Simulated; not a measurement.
# Li2CuSn2: a trial structure relaxed, part 2 of 2

Aim: relax Li2CuSn2 from this start, ThCr2Si2 type (I4/mmm, No. 139), and see where it ends.

DFT PBE, scalar-relativistic, plane waves, PAW. The steps go on from the part before.

## (4) The relaxation

File input.yaml:

```yaml
crystal:
  lattice:
    - [-2.1180365185, 2.1180365185, 6.1161415145]
    - [2.1180365185, -2.1180365185, 6.1161415145]
    - [2.1180365185, 2.1180365185, -6.1161415145]
  atoms:
    - { symbol: Li, position: [0.5959727795, 0.5959727795, 0.0] }
    - { symbol: Li, position: [0.4040272205, 0.4040272205, 0.0] }
    - { symbol: Cu, position: [0.0, 0.0, 0.0] }
    - { symbol: Sn, position: [0.25, 0.75, 0.5] }
    - { symbol: Sn, position: [0.75, 0.25, 0.5] }
basis:
  ecutwfc: 420
kpoints:
  mp_grid: { grid: [12, 12, 12] }
hamiltonian:
  xc: pbe
scf:
  occupations: { method: gaussian, width: 0.1 }
output:
  forces: true
  stress: true
  eigenvalues: true
  write_density: true
  write_potential: true
  elf: true
  volumetric_format: npy
relax:
  adjacent_minimum: "off"
  f_tol: 0.01
  max_steps: 80
  cell: { stress_tol: 0.05 }
```

On the command line:

```sh
> dft run input.yaml --threads 1 --pin off --max-ram 2560MiB --backend cpu --events-out ev --progress --plain --runs-dir out
```

The program printed:

```text
Warning: RAYON_NUM_THREADS=1 ignored (pool sized by the plan → 1); use --threads N
Engine: dft, x86_64-unknown-linux-gnu
Pseudopotentials: kind: paw
Pseudopotential: Li, paw, valence charge 3, recommended cutoff 420 eV (normal), Li.paw
Pseudopotential: Cu, paw, valence charge 19, recommended cutoff 420 eV (normal), Cu.paw
Pseudopotential: Sn, paw, valence charge 14, recommended cutoff 420 eV (normal), Sn.paw
Functional definition: PBE
  parameter kappa = 0.804
  parameter beta = 0.06672455060314922
  exchange = pbe_x(kappa = kappa, mu = beta*pi^2/3)
  correlation = pbe_c(beta = beta)
Crystal: 5 atoms, lattice volume = 109.750 Å³
Basis set: ecut = 420 eV, 2125 PW (Γ), exchange–correlation on 96×96×96 points (8 copies of the dense FFT grid, shifted against one another)
Bands: 32, of which v1, the nominal top of the filled ones, is band 27 counted from 1 (26 counted from 0)
Symmetry: 16 space group operations
Space group: I4/mmm (ITA 139), of the structure as read, at distance tolerance 4.8e-5 Å
k-points: 163 of 1728
Non-local potential: Li, projectors of the file, l = 0: 3, l = 1: 2, l = 2: 1
Non-local potential: Cu, projectors of the file, l = 0: 3, l = 1: 2, l = 2: 3, l = 3: 1
Non-local potential: Sn, projectors of the file, l = 0: 2, l = 1: 2, l = 2: 2, l = 3: 2
PAW form: soft (Blöchl's): semilocal exchange-correlation on the pseudo side does not see the compensation charge
PAW one-centre angular grid: Li, 110 points (default); XC on 64 Gauss nodes
PAW one-centre angular grid: Cu, 590 points (default); XC on 64 Gauss nodes
PAW one-centre angular grid: Sn, 590 points (default); XC on 64 Gauss nodes
Initial density: superposition of atomic densities (neutral atoms: chi_scale 0, normalization atom), corrected by the library's trained network
Initial wavefunctions: pseudopotential atomic-orbital guess
Functional: x = pbe(κ = 0.804, μ = 0.2195149727645171), c = pbe(β = 0.06672455060314922)
SCF iter   1: F=—  HF=-19081.789212 eV  |F-HF|=—  |Δ(HF+E_count)|=         —  Δρ=2.09e-3  dr2=1.90e-2  ethr=1.77e-3  ⟨swp⟩=6.6  Hψ=22535  notcnv=0
preconditioner: auto → Kerker (q_TF=auto, 2.417 Å⁻¹)  [metal: Δε(μ)=0.005 eV  Ē_g=14.559 eV  σ=0.100 eV  W_gap=0.03  n_scr=32 (ndim 8)  ℏωp=22.7 eV  f_vac=0.000  D(μ)=2.29/eV (n_scr^D=10)]
SCF iter   2: F=—  HF=-19081.787668 eV  |F-HF|=—  |Δ(HF+E_count)|=   1.54e-3  Δρ=1.27e-3  dr2=1.01e-2  ethr=3.58e-5  ⟨swp⟩=1.6  Hψ=6718  notcnv=0
SCF iter   3: F=—  HF=-19081.785744 eV  |F-HF|=—  |Δ(HF+E_count)|=   1.92e-3  Δρ=7.68e-4  dr2=1.00e-3  ethr=1.91e-5  ⟨swp⟩=2.0  Hψ=5903  notcnv=0  defer=2
SCF iter   4: F=—  HF=-19081.785457 eV  |F-HF|=—  |Δ(HF+E_count)|=   2.87e-4  Δρ=4.16e-4  dr2=1.78e-4  ethr=1.89e-6  ⟨swp⟩=2.0  Hψ=6527  notcnv=0  defer=2
SCF iter   5: F=—  HF=-19081.785437 eV  |F-HF|=—  |Δ(HF+E_count)|=   2.04e-5  Δρ=1.11e-4  dr2=1.23e-5  ethr=3.37e-7  ⟨swp⟩=2.1  Hψ=7095  notcnv=0  defer=2
SCF iter   6: F=—  HF=-19081.785451 eV  |F-HF|=—  |Δ(HF+E_count)|=   1.41e-5  Δρ=4.37e-5  dr2=3.43e-6  ethr=2.32e-8  ⟨swp⟩=2.1  Hψ=8463  notcnv=0  defer=2
SCF iter   7: F=—  HF=-19081.785451 eV  |F-HF|=—  |Δ(HF+E_count)|=   7.05e-8  Δρ=2.26e-5  dr2=8.95e-7  ethr=6.48e-9  ⟨swp⟩=1.8  Hψ=5821  notcnv=0  defer=2
SCF iter   8: F=-19081.785451 eV  HF=-19081.785451 eV  |F-HF|=2.31e-8  |Δ(HF+E_count)|=   1.28e-7  Δρ=3.17e-6  dr2=2.12e-8  ethr=1.89e-10  ⟨swp⟩=10.5  Hψ=36963  notcnv=0
SCF 1 converged in 8 iterations: F = -19081.785451 eV  dr2 = 2.12e-8
relax step   1: F+E_penalty+E_count = -19081.78545079 eV  Δ(F+E_penalty+E_count) = +0.000e0 eV  max|allowed force component| = 4.349e-2 eV/Å  Δτ_max = 0.0000 Å  P = -0.163 GPa  Ω = 109.750 Å³  (8 SCF iters, dr2 threshold 1.00e-7 eV, accepted)
Crystal: 5 atoms, lattice volume = 108.877 Å³
Basis set: ecut = 420 eV, 2105 PW (Γ), exchange–correlation on 96×96×96 points (8 copies of the dense FFT grid, shifted against one another)
Initial density: handed on by an earlier stage of this run
Initial wavefunctions: those handed on with the density
iter 1 solved again at ethr=1.07e-6 eV; its pass at ethr=3.10e-3 eV (dr2=5.68e-4 eV) is discarded
SCF iter   1: F=—  HF=-19081.787964 eV  |F-HF|=—  |Δ(HF+E_count)|=         —  Δρ=7.37e-4  dr2=5.71e-4  ethr=1.07e-6  ⟨swp⟩=2.0  Hψ=28268  notcnv=0
preconditioner: auto → Kerker (q_TF=auto, 2.420 Å⁻¹)  [metal: Δε(μ)=0.008 eV  Ē_g=14.624 eV  σ=0.100 eV  W_gap=0.04  n_scr=32 (ndim 8)  ℏωp=22.8 eV  f_vac=0.000  D(μ)=2.27/eV (n_scr^D=10)]
SCF iter   2: F=—  HF=-19081.787918 eV  |F-HF|=—  |Δ(HF+E_count)|=   4.59e-5  Δρ=2.43e-4  dr2=9.45e-5  ethr=1.07e-6  ⟨swp⟩=2.0  Hψ=6049  notcnv=0
SCF iter   3: F=—  HF=-19081.787915 eV  |F-HF|=—  |Δ(HF+E_count)|=   2.64e-6  Δρ=1.75e-4  dr2=4.94e-5  ethr=1.78e-7  ⟨swp⟩=2.0  Hψ=6284  notcnv=0
SCF iter   4: F=—  HF=-19081.787910 eV  |F-HF|=—  |Δ(HF+E_count)|=   4.81e-6  Δρ=4.44e-5  dr2=3.64e-6  ethr=9.32e-8  ⟨swp⟩=2.0  Hψ=6447  notcnv=0
iter 5 did not close the SCF: its close was put off for the readings that it lacked (scf_convergence_deferred on its scf_iter line)
SCF iter   5: F=-19081.787910 eV  HF=-19081.787910 eV  |F-HF|=2.20e-7  |Δ(HF+E_count)|=   4.89e-7  Δρ=1.19e-5  dr2=3.54e-7  ethr=6.87e-9  ⟨swp⟩=2.0  Hψ=7489  notcnv=0
SCF iter   6: F=-19081.787910 eV  HF=-19081.787910 eV  |F-HF|=4.58e-8  |Δ(HF+E_count)|=   1.81e-8  Δρ=5.70e-6  dr2=8.79e-8  ethr=6.69e-10  ⟨swp⟩=6.8  Hψ=35262  notcnv=0
SCF 2 converged in 6 iterations: F = -19081.787910 eV  dr2 = 8.79e-8
relax step   2: F+E_penalty+E_count = -19081.78790980 eV  Δ(F+E_penalty+E_count) = -2.459e-3 eV  max|allowed force component| = 2.848e-2 eV/Å  Δτ_max = 0.0051 Å  P = +0.318 GPa  Ω = 108.877 Å³  energy of the carried Pulay correction = +1.527e-4 eV  (6 SCF iters, dr2 threshold 4.04e-7 eV, accepted)
Crystal: 5 atoms, lattice volume = 109.378 Å³
iter 1 solved again at ethr=1.29e-6 eV; its pass at ethr=3.10e-3 eV (dr2=6.82e-4 eV) is discarded
SCF iter   1: F=—  HF=-19081.789685 eV  |F-HF|=—  |Δ(HF+E_count)|=         —  Δρ=5.93e-4  dr2=6.37e-4  ethr=1.29e-6  ⟨swp⟩=2.0  Hψ=25952  notcnv=0
preconditioner: auto → Kerker (q_TF=auto, 2.418 Å⁻¹)  [metal: Δε(μ)=0.007 eV  Ē_g=14.626 eV  σ=0.100 eV  W_gap=0.04  n_scr=32 (ndim 8)  ℏωp=22.7 eV  f_vac=0.000  D(μ)=2.23/eV (n_scr^D=10)]
SCF iter   2: F=—  HF=-19081.789616 eV  |F-HF|=—  |Δ(HF+E_count)|=   6.98e-5  Δρ=1.89e-4  dr2=1.57e-4  ethr=1.20e-6  ⟨swp⟩=2.0  Hψ=5931  notcnv=0
SCF iter   3: F=—  HF=-19081.789599 eV  |F-HF|=—  |Δ(HF+E_count)|=   1.61e-5  Δρ=1.87e-4  dr2=7.61e-5  ethr=2.97e-7  ⟨swp⟩=2.0  Hψ=6221  notcnv=0
SCF iter   4: F=—  HF=-19081.789588 eV  |F-HF|=—  |Δ(HF+E_count)|=   1.18e-5  Δρ=5.11e-5  dr2=3.35e-6  ethr=1.44e-7  ⟨swp⟩=2.0  Hψ=6211  notcnv=0
iter 5 did not close the SCF: its close was put off for the readings that it lacked (scf_convergence_deferred on its scf_iter line)
SCF iter   5: F=-19081.789587 eV  HF=-19081.789587 eV  |F-HF|=1.07e-7  |Δ(HF+E_count)|=   5.65e-7  Δρ=1.93e-5  dr2=1.82e-7  ethr=6.32e-9  ⟨swp⟩=2.0  Hψ=8519  notcnv=0
SCF iter   6: F=-19081.789587 eV  HF=-19081.789587 eV  |F-HF|=2.78e-8  |Δ(HF+E_count)|=   1.60e-7  Δρ=3.74e-6  dr2=4.44e-8  ethr=3.44e-10  ⟨swp⟩=7.3  Hψ=35457  notcnv=0
SCF 3 converged in 6 iterations: F = -19081.789587 eV  dr2 = 4.44e-8
relax step   3: F+E_penalty+E_count = -19081.78958720 eV  Δ(F+E_penalty+E_count) = -1.677e-3 eV  max|allowed force component| = 1.753e-2 eV/Å  Δτ_max = 0.0027 Å  P = +0.233 GPa  Ω = 109.378 Å³  energy of the carried Pulay correction = +6.485e-5 eV  (6 SCF iters, dr2 threshold 5.00e-7 eV, accepted)
Crystal: 5 atoms, lattice volume = 111.946 Å³
Basis set: ecut = 420 eV, 2153 PW (Γ), exchange–correlation on 96×96×96 points (8 copies of the dense FFT grid, shifted against one another)
iter 1 solved again at ethr=3.43e-5 eV; its pass at ethr=3.10e-3 eV (dr2=1.82e-2 eV) is discarded
SCF iter   1: F=—  HF=-19081.795256 eV  |F-HF|=—  |Δ(HF+E_count)|=         —  Δρ=3.14e-3  dr2=1.81e-2  ethr=3.43e-5  ⟨swp⟩=2.1  Hψ=30939  notcnv=0
preconditioner: auto → Kerker (q_TF=auto, 2.409 Å⁻¹)  [metal: Δε(μ)=0.014 eV  Ē_g=14.608 eV  σ=0.100 eV  W_gap=0.08  n_scr=32 (ndim 8)  ℏωp=22.5 eV  f_vac=0.000  D(μ)=1.71/eV (n_scr^D=10)]
SCF iter   2: F=—  HF=-19081.793274 eV  |F-HF|=—  |Δ(HF+E_count)|=   1.98e-3  Δρ=1.03e-3  dr2=4.65e-3  ethr=3.42e-5  ⟨swp⟩=2.0  Hψ=5932  notcnv=0
SCF iter   3: F=—  HF=-19081.792509 eV  |F-HF|=—  |Δ(HF+E_count)|=   7.64e-4  Δρ=9.86e-4  dr2=2.28e-3  ethr=8.78e-6  ⟨swp⟩=2.0  Hψ=6182  notcnv=0
SCF iter   4: F=—  HF=-19081.792173 eV  |F-HF|=—  |Δ(HF+E_count)|=   3.36e-4  Δρ=2.86e-4  dr2=1.23e-4  ethr=4.30e-6  ⟨swp⟩=2.0  Hψ=6186  notcnv=0
SCF iter   5: F=—  HF=-19081.792167 eV  |F-HF|=—  |Δ(HF+E_count)|=   5.61e-6  Δρ=7.66e-5  dr2=8.71e-6  ethr=2.31e-7  ⟨swp⟩=2.0  Hψ=6271  notcnv=0
SCF iter   6: F=—  HF=-19081.792172 eV  |F-HF|=—  |Δ(HF+E_count)|=   4.07e-6  Δρ=2.56e-5  dr2=2.15e-6  ethr=1.64e-8  ⟨swp⟩=2.5  Hψ=8451  notcnv=0
SCF iter   7: F=-19081.792171 eV  HF=-19081.792171 eV  |F-HF|=1.71e-7  |Δ(HF+E_count)|=   7.57e-8  Δρ=1.27e-5  dr2=3.38e-7  ethr=8.15e-10  ⟨swp⟩=8.1  Hψ=39315  notcnv=0
SCF 4 converged in 7 iterations: F = -19081.792171 eV  dr2 = 3.38e-7
relax step   4: F+E_penalty+E_count = -19081.79217128 eV  Δ(F+E_penalty+E_count) = -2.584e-3 eV  max|allowed force component| = 1.477e-2 eV/Å  Δτ_max = 0.0132 Å  P = +0.000 GPa  Ω = 111.946 Å³  energy of the carried Pulay correction = -3.789e-4 eV  (7 SCF iters, dr2 threshold 4.32e-7 eV, accepted)
Crystal: 5 atoms, lattice volume = 111.476 Å³
iter 1 solved again at ethr=1.83e-6 eV; its pass at ethr=3.10e-3 eV (dr2=9.68e-4 eV) is discarded
SCF iter   1: F=—  HF=-19081.793309 eV  |F-HF|=—  |Δ(HF+E_count)|=         —  Δρ=6.79e-4  dr2=9.68e-4  ethr=1.83e-6  ⟨swp⟩=2.1  Hψ=29996  notcnv=0
preconditioner: auto → Kerker (q_TF=auto, 2.410 Å⁻¹)  [metal: Δε(μ)=0.027 eV  Ē_g=14.595 eV  σ=0.100 eV  W_gap=0.15  n_scr=32 (ndim 8)  ℏωp=22.5 eV  f_vac=0.000  D(μ)=1.88/eV (n_scr^D=10)]
SCF iter   2: F=—  HF=-19081.793219 eV  |F-HF|=—  |Δ(HF+E_count)|=   9.04e-5  Δρ=2.63e-4  dr2=3.06e-4  ethr=1.83e-6  ⟨swp⟩=1.6  Hψ=5375  notcnv=0
SCF iter   3: F=—  HF=-19081.793173 eV  |F-HF|=—  |Δ(HF+E_count)|=   4.51e-5  Δρ=2.76e-4  dr2=1.27e-4  ethr=5.78e-7  ⟨swp⟩=2.0  Hψ=6210  notcnv=0
SCF iter   4: F=—  HF=-19081.793155 eV  |F-HF|=—  |Δ(HF+E_count)|=   1.79e-5  Δρ=6.13e-5  dr2=6.62e-6  ethr=2.39e-7  ⟨swp⟩=2.0  Hψ=6250  notcnv=0
SCF iter   5: F=—  HF=-19081.793155 eV  |F-HF|=—  |Δ(HF+E_count)|=   4.46e-7  Δρ=1.31e-5  dr2=2.35e-7  ethr=1.25e-8  ⟨swp⟩=2.0  Hψ=6415  notcnv=0
SCF iter   6: F=—  HF=-19081.793155 eV  |F-HF|=—  |Δ(HF+E_count)|=   2.80e-7  Δρ=6.73e-6  dr2=1.38e-7  ethr=1.57e-10  ⟨swp⟩=10.3  Hψ=38151  notcnv=0
SCF iter   7: F=-19081.793155 eV  HF=-19081.793155 eV  |F-HF|=9.88e-9  |Δ(HF+E_count)|=   1.25e-8  Δρ=3.09e-6  dr2=2.28e-8  ethr=1.57e-10  ⟨swp⟩=8.5  Hψ=31966  notcnv=0
SCF 5 converged in 7 iterations: F = -19081.793155 eV  dr2 = 2.28e-8
relax step   5: F+E_penalty+E_count = -19081.79315528 eV  Δ(F+E_penalty+E_count) = -9.840e-4 eV  max|allowed force component| = 1.907e-3 eV/Å  Δτ_max = 0.0046 Å  P = +0.004 GPa  Ω = 111.476 Å³  energy of the carried Pulay correction = -2.983e-4 eV  (7 SCF iters, dr2 threshold 8.34e-8 eV, accepted)
Initial wavefunctions: pseudopotential atomic-orbital guess (no wavefunctions were taken with the density)
iter 1 solved again at ethr=9.14e-8 eV; its pass at ethr=3.10e-3 eV (dr2=4.84e-5 eV) is discarded
SCF iter   1: F=—  HF=-19081.792268 eV  |F-HF|=—  |Δ(HF+E_count)|=         —  Δρ=3.13e-4  dr2=2.62e-6  ethr=9.14e-8  ⟨swp⟩=3.7  Hψ=37204  notcnv=0
preconditioner: auto → Kerker (q_TF=auto, 2.410 Å⁻¹)  [metal: Δε(μ)=0.028 eV  Ē_g=14.597 eV  σ=0.100 eV  W_gap=0.15  n_scr=32 (ndim 8)  ℏωp=22.5 eV  f_vac=0.000  D(μ)=1.85/eV (n_scr^D=10)]
SCF iter   2: F=—  HF=-19081.793125 eV  |F-HF|=—  |Δ(HF+E_count)|=   8.56e-4  Δρ=1.59e-4  dr2=6.58e-7  ethr=4.94e-9  ⟨swp⟩=2.1  Hψ=8254  notcnv=0
SCF iter   3: F=—  HF=-19081.793407 eV  |F-HF|=—  |Δ(HF+E_count)|=   2.82e-4  Δρ=8.27e-6  dr2=3.53e-8  ethr=1.24e-9  ⟨swp⟩=2.0  Hψ=8889  notcnv=0
SCF iter   4: F=—  HF=-19081.793407 eV  |F-HF|=—  |Δ(HF+E_count)|=   2.34e-7  Δρ=1.93e-6  dr2=3.12e-9  ethr=6.67e-11  ⟨swp⟩=2.1  Hψ=9360  notcnv=0
SCF iter   5: F=—  HF=-19081.793407 eV  |F-HF|=—  |Δ(HF+E_count)|=   1.05e-8  Δρ=6.28e-7  dr2=8.20e-10  ethr=5.88e-12  ⟨swp⟩=1.9  Hψ=5853  notcnv=0
SCF iter   6: F=-19081.793407 eV  HF=-19081.793407 eV  |F-HF|=7.28e-12  |Δ(HF+E_count)|=  3.64e-11  Δρ=1.34e-7  dr2=3.17e-11  ethr=1.00e-12  ⟨swp⟩=5.0  Hψ=25744  notcnv=0
SCF 6 converged in 6 iterations: F = -19081.793407 eV  dr2 = 3.17e-11
relax step   6: F+E_penalty+E_count = -19081.79340695 eV  Δ(F+E_penalty+E_count) = -2.517e-4 eV  max|allowed force component| = 1.896e-3 eV/Å  Δτ_max = 0.0000 Å  P = +0.005 GPa  Ω = 111.476 Å³  stress off target by 1.89e-2 GPa  SCF on the basis re-selected at this cell (its energy is not comparable with the rows above)  (6 SCF iters)
basis re-selected at this cell: Δ(F+E_penalty+E_count) = -2.517e-4 eV, ΔP = +0.000 GPa vs the last step (what re-selecting the basis moved, of the pressure what is left beyond the Pulay correction that the steps carried, after the strain that the cell walked since its last selection, with what the two solves' SCF thresholds leave and, on support functions, any second-order correction that the steps lacked; it is no measure of the basis error at this ecutwfc). This SCF's stress stands 1.89e-2 GPa from its target on what of the cell is left free (relax.cell.stress_tol is 5.00e-2 GPa) and its largest allowed force component is 1.90e-3 eV/Å (relax.f_tol is 1.00e-2 eV/Å): within both
SCF converged after 6 iterations
Free energy (F): -19081.793407 eV
Harris-Foulkes:  -19081.793407 eV  (|F-HF|=7.28e-12)
Internal energy: -19081.784172 eV  (E = F + TS)
E sigma→0 (E₀):  -19081.788790 eV
Entropy (-TS):   -0.009234 eV (-1.847 meV/atom)
Fermi energy:    7.015365 eV
--- Per-component energies (eV) ---
  E_band       = -938.282528
  E_kinetic    = 716.263845
  E_local      = -8094.242567  (includes V_loc(G=0)·N_el)
  E_nonlocal   = 270.076082
  E_hartree    = 3854.049835
  E_xc         = -872.244115
  E_vxc        = -330.079573  (∫ρ·V_xc dr)
  E_paw        = -9988.654366  (= ΣΔE_a)
  E_vpaw       = -1208.400407  (= ΣTr[D̂ρ^β])
  E_aug_tail   = 0.000341  (compensation charges beyond the density's cutoff)
  E_ewald      = -4967.033228
  E_smearing   = -0.009234  (= −TS)
  E_closure    = 0.000000  (closes the sum)
  Σ components = -19081.793407   (vs F -19081.793407, Δ=0.00e0)
--- Forces (eV/Å), atoms counted from 1 ---
  atom   1  Li     0.00000000    -0.00000000     0.00189648
  atom   2  Li     0.00000000    -0.00000000    -0.00189648
  atom   3  Cu     0.00000000     0.00000000     0.00000000
  atom   4  Sn     0.00000000     0.00000000     0.00000000
  atom   5  Sn     0.00000000     0.00000000     0.00000000
  max |Σ_I F_I| component: 4.77e-18 eV/Å
--- Stress (GPa, compression-positive) ---
        0.016624      -0.000000      -0.000000
       -0.000000       0.016624       0.000000
        0.000000       0.000000      -0.018883
  P = ⅓ Tr σ = 0.0048 GPa (0.048 kbar)
--- Band table (eV; the first three rows and the last of 163) ---
  k-point 0: bands = ["-104.4851", "-61.8997", "-61.8997", "-61.8620", "-39.6641", "-39.6325", "-14.6823", "-14.5031", "-14.4486", "-14.3790", "-14.3790", "-14.2323", "-14.2323", "-14.1862", "-14.1694", "-13.9986", "-3.1647", "3.8042", "4.0690", "4.7119", "5.0650", "5.0650", "5.1715", "5.3360", "5.4378", "5.7484", "5.7484", "10.0535", "10.0592", "10.1047", "10.1047", "12.5812"]
  k-point 1: bands = ["-104.4851", "-61.8997", "-61.8997", "-61.8620", "-39.6641", "-39.6325", "-14.6623", "-14.4904", "-14.4381", "-14.3806", "-14.3684", "-14.2439", "-14.2313", "-14.1949", "-14.1788", "-14.0230", "-3.0454", "3.5632", "3.9085", "4.1718", "4.9164", "5.1768", "5.3219", "5.3661", "5.4374", "5.5798", "6.8783", "8.8605", "9.8157", "10.5690", "11.3460", "12.0094"]
  k-point 2: bands = ["-104.4851", "-61.8997", "-61.8997", "-61.8620", "-39.6640", "-39.6325", "-14.6155", "-14.4553", "-14.4012", "-14.3848", "-14.3392", "-14.2755", "-14.2316", "-14.2285", "-14.2043", "-14.0766", "-2.6860", "2.4394", "4.1823", "4.3981", "4.4750", "5.1937", "5.2815", "5.3774", "5.4381", "5.4771", "7.7976", "8.8251", "9.2873", "9.7738", "11.7967", "12.2066"]
  k-point 162: bands = ["-104.4851", "-61.8997", "-61.8997", "-61.8620", "-39.6640", "-39.6325", "-14.6823", "-14.5031", "-14.4485", "-14.3790", "-14.3790", "-14.2323", "-14.2323", "-14.1863", "-14.1694", "-13.9986", "-3.1258", "2.4755", "4.5549", "5.1259", "5.3360", "5.3390", "5.3390", "5.3506", "5.3506", "5.3506", "7.0103", "9.6618", "10.3508", "10.5644", "11.3854", "11.3854"]
--- Relaxed structure (5 steps of the walk, 5 accepted, 1 SCFs on fresh bases) ---
  F+E_penalty+E_count = -19081.79340695 eV   max|allowed force component| = 1.896e-3 eV/Å   (the final SCF, on the basis selected at the relaxed cell)
  cell:  # Å, volume = 111.4758 Å³
    - [-2.0933615024741457, 2.0933615024741457, 6.359635168696862]
    - [2.0933615024741457, -2.0933615024741457, 6.359635168696862]
    - [2.0933615024741457, 2.0933615024741457, -6.359635168696862]
  atoms:
    - { symbol: Li, position: [0.595467523948886, 0.595467523948886, 7.409624411123061e-35] }
    - { symbol: Li, position: [0.40453247605111387, 0.40453247605111387, 1.44046852852958e-34] }
    - { symbol: Cu, position: [1.2054290691970923e-19, 1.2054290691970923e-19, -5.683123046879714e-36] }
    - { symbol: Sn, position: [0.25, 0.7499999999999999, 0.49999999999999994] }
    - { symbol: Sn, position: [0.7499999999999999, 0.25, 0.49999999999999994] }
```

Wall time 74 s (1 thread of AMD EPYC 9R45 (Zen 5), shared host); peak memory 0.83 GiB.

Relaxation path:

| step | E - E(step 1) (eV/cell) | largest force component (eV/Å) | pressure (GPa) | volume (Å³) |
| --- | --- | --- | --- | --- |
| 1 | 0.0000 | 0.0435 | -0.16 | 109.75 |
| 2 | -0.0025 | 0.0285 | 0.32 | 108.88 |
| 3 | -0.0041 | 0.0175 | 0.23 | 109.38 |
| 4 | -0.0067 | 0.0148 | 0.00 | 111.95 |
| 5 | -0.0077 | 0.0019 | 0.00 | 111.48 |
| 6 | -0.0080 | 0.0019 | 0.00 | 111.48 |

Step 1 is the start. Step 6 repeats the geometry before it on a plane-wave basis chosen anew for that cell, so its energy need not be comparable with the rows above.

Lengths and angles in the start's conventional setting:

|  | before | after | change |
| --- | --- | --- | --- |
| a (Å) | 4.236 | 4.187 | -1.2 % |
| b (Å) | 4.236 | 4.187 | -1.2 % |
| c (Å) | 12.232 | 12.719 | +4.0 % |
| volume (Å³/atom) | 21.95 | 22.30 | +1.6 % |
| shortest distance (Å) | 2.348 | 2.429 | +3.4 % |
| space group (0.01 Å) | I4/mmm | I4/mmm | same |

The run keeps the 16 symmetry operations of the start, so it could not have lowered the symmetry.

Axes a, b and c in the maps are those of this run's conventional cell (a, b, c = 4.187, 4.187, 12.719 Å).

Density in a lattice plane of the grid's cell (edges 4.19 and 12.72 Å, at 0.000 of the third edge), which holds Li and Cu and Sn.

Ten even steps from ' ' (0.04 e/Å³) to '@' (70.44 e/Å³):
```
                
                
                
                
        ::      
                
                
..              
                
                
                
..              
                
                
        ::      
                
                
                
                
@@..          ..
```
Columns run along the first of these edges and rows up along the second, over one cell in 8 and 20 even steps from the bottom left corner. Atoms in the plane (fractional): Li at (0.00, 0.60), Li at (0.00, 0.40), Cu at (0.00, 0.00), Sn at (0.50, 0.25), Sn at (0.50, 0.75).

ELF in the same plane.

Values, 12 rows by 6 columns:
```
0.15 0.16 0.22 0.28 0.22 0.16
0.06 0.19 0.37 0.34 0.37 0.19
0.13 0.33 0.22 0.00 0.22 0.34
0.04 0.31 0.43 0.34 0.43 0.31
0.98 0.08 0.25 0.28 0.25 0.08
0.10 0.26 0.29 0.24 0.29 0.26
0.98 0.08 0.25 0.28 0.25 0.08
0.04 0.31 0.43 0.34 0.43 0.31
0.13 0.34 0.22 0.00 0.22 0.33
0.06 0.19 0.37 0.34 0.37 0.19
0.15 0.16 0.22 0.28 0.22 0.16
0.93 0.23 0.20 0.24 0.20 0.23
```
Columns run along the first of these edges and rows up along the second, over one cell in 6 and 12 even steps from the bottom left corner. Atoms in the plane (fractional): Li at (0.00, 0.60), Li at (0.00, 0.40), Cu at (0.00, 0.00), Sn at (0.50, 0.25), Sn at (0.50, 0.75).

Both are smooth fields of the valence electrons: close to the nuclei they are not physical.

The highest ELF values outside the cores: 0.52 on the Sn–Li line, 1.5 Å from Sn; 0.49 on the Sn–Sn line, 1.6 Å from Sn.

## (5) Results

The summary covers parts 1 to 2. Changes of volume or cell count from the first structure of part 1.

Formation energies count from the elements, computed with the same settings in runs not shown here.

| quantity | value |
| --- | --- |
| cell (conventional) | a = 4.187 Å, b = 4.187 Å, c = 12.719 Å, α = 90.00°, β = 90.00°, γ = 90.00° |
| space group | I4/mmm (No. 139) |
| volume | 22.30 Å³/atom |
| gap on the mesh | none (metal) |
| formation energy from the elements | +0.237 eV/atom |

What this shows: The space group stayed I4/mmm, and from the first guess the volume went from 18.61 to 22.30 Å³/atom. The formation energy of +0.24 eV/atom is positive, so the elements lie lower than this structure; another structure of the compound can lie lower.
